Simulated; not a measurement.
# LuZrO3: from a guess to a relaxed structure

Where does this trial cell of LuZrO3 go when cell and atoms are let free?

Method: DFT PBE, scalar-relativistic, plane waves, PAW.

## 1. The structure to begin with

Symmetry: Fm-3m, No. 225, cubic system. The conventional cell has a = 8.600 Å, b = 8.600 Å, c = 8.600 Å, α = 90.00°, β = 90.00°, γ = 90.00°. Around Lu (site symmetry -43m) lie 12 O at 3.04 Å. Zr (site symmetry m-3m) has 6 O at 1.98 Å as nearest neighbours. Zr (site symmetry m-3m) has 6 O at 2.32 Å as nearest neighbours. Around O (site symmetry 4mm) lie 2 Zr at 1.98 to 2.32 Å.

Coordinates:

```cif
data_structure
_symmetry_space_group_name_H-M 'P 1'
_symmetry_Int_Tables_number 1
_cell_length_a 6.0809
_cell_length_b 6.0809
_cell_length_c 6.0809
_cell_angle_alpha 60.000
_cell_angle_beta 60.000
_cell_angle_gamma 60.000
_cell_volume 158.99
loop_
_atom_site_label
_atom_site_type_symbol
_atom_site_fract_x
_atom_site_fract_y
_atom_site_fract_z
_atom_site_occupancy
Lu1 Lu 0.25000 0.25000 0.25000 1
Lu2 Lu 0.75000 0.75000 0.75000 1
Zr1 Zr 0.50000 0.50000 0.50000 1
Zr2 Zr 0.00000 0.00000 0.00000 1
O1 O 0.73078 0.26922 0.26922 1
O2 O 0.26922 0.73078 0.73078 1
O3 O 0.26922 0.73078 0.26922 1
O4 O 0.73078 0.26922 0.73078 1
O5 O 0.26922 0.26922 0.73078 1
O6 O 0.73078 0.73078 0.26922 1
```

Recipe of the guess: random cell by space group and Wyckoff sites (Fm-3m, No. 225). Its size is a rough estimate.

## 2. A first look at the guess

The input, input.yaml:

```yaml
crystal:
  lattice:
    - [0.0, 4.29981467, 4.29981467]
    - [4.29981467, 0.0, 4.29981467]
    - [4.29981467, 4.29981467, 0.0]
  atoms:
    - { symbol: Lu, position: [0.25, 0.25, 0.25] }
    - { symbol: Lu, position: [0.75, 0.75, 0.75] }
    - { symbol: Zr, position: [0.5, 0.5, 0.5] }
    - { symbol: Zr, position: [0.0, 0.0, 0.0] }
    - { symbol: O, position: [0.73078013, 0.26921987, 0.26921987] }
    - { symbol: O, position: [0.26921987, 0.73078013, 0.73078013] }
    - { symbol: O, position: [0.26921987, 0.73078013, 0.26921987] }
    - { symbol: O, position: [0.73078013, 0.26921987, 0.73078013] }
    - { symbol: O, position: [0.26921987, 0.26921987, 0.73078013] }
    - { symbol: O, position: [0.73078013, 0.73078013, 0.26921987] }
basis:
  ecutwfc: 420
kpoints:
  mp_grid: { grid: [4, 4, 4] }
hamiltonian:
  xc: pbe
scf:
  occupations: { method: gaussian, width: 0.1 }
  lower_state_search: "off"
output:
  forces: true
  stress: true
  eigenvalues: true
```

Started as:

```
dft run input.yaml --threads 1 --pin off --max-ram 2560MiB --backend cpu --events-out ev --progress --plain --runs-dir out
```

Output, shortened:

```text
[...]
SCF converged after 9 iterations
Free energy (F): -41245.204807 eV
[...]
E sigma→0 (E₀):  -41245.196569 eV
Entropy (-TS):   -0.016475 eV (-1.648 meV/atom)
Fermi energy:    12.489111 eV
[...]
--- Forces (eV/Å), atoms counted from 1 ---
  atom   1  Lu    -0.00000000     0.00000000     0.00000000
  atom   2  Lu     0.00000000    -0.00000000     0.00000000
  atom   3  Zr     0.00000000     0.00000000     0.00000000
  atom   4  Zr    -0.00000000     0.00000000     0.00000000
  atom   5  O     -4.80067491     0.00000000    -0.00000000
  atom   6  O      4.80067491    -0.00000000     0.00000000
  atom   7  O     -0.00000000    -4.80067491     0.00000000
  atom   8  O      0.00000000     4.80067491     0.00000000
[...]
--- Stress (GPa, compression-positive) ---
       -8.123707       0.000000       0.000000
        0.000000      -8.123707      -0.000000
        0.000000      -0.000000      -8.123707
  P = ⅓ Tr σ = -8.1237 GPa (-81.237 kbar)
--- Band table (eV; the first three rows and the last of 8) ---
[...]
```

Wall time 7.6 s (1 thread of Arm Neoverse V1, shared host); peak memory 0.46 GiB.

From the probe: pressure -8.1 GPa, largest force 4.80 eV/Å, gap on this mesh none (metal). A guess like this is first relaxed loosely on the coarse mesh.

(Part 1 of 3 ends here.)
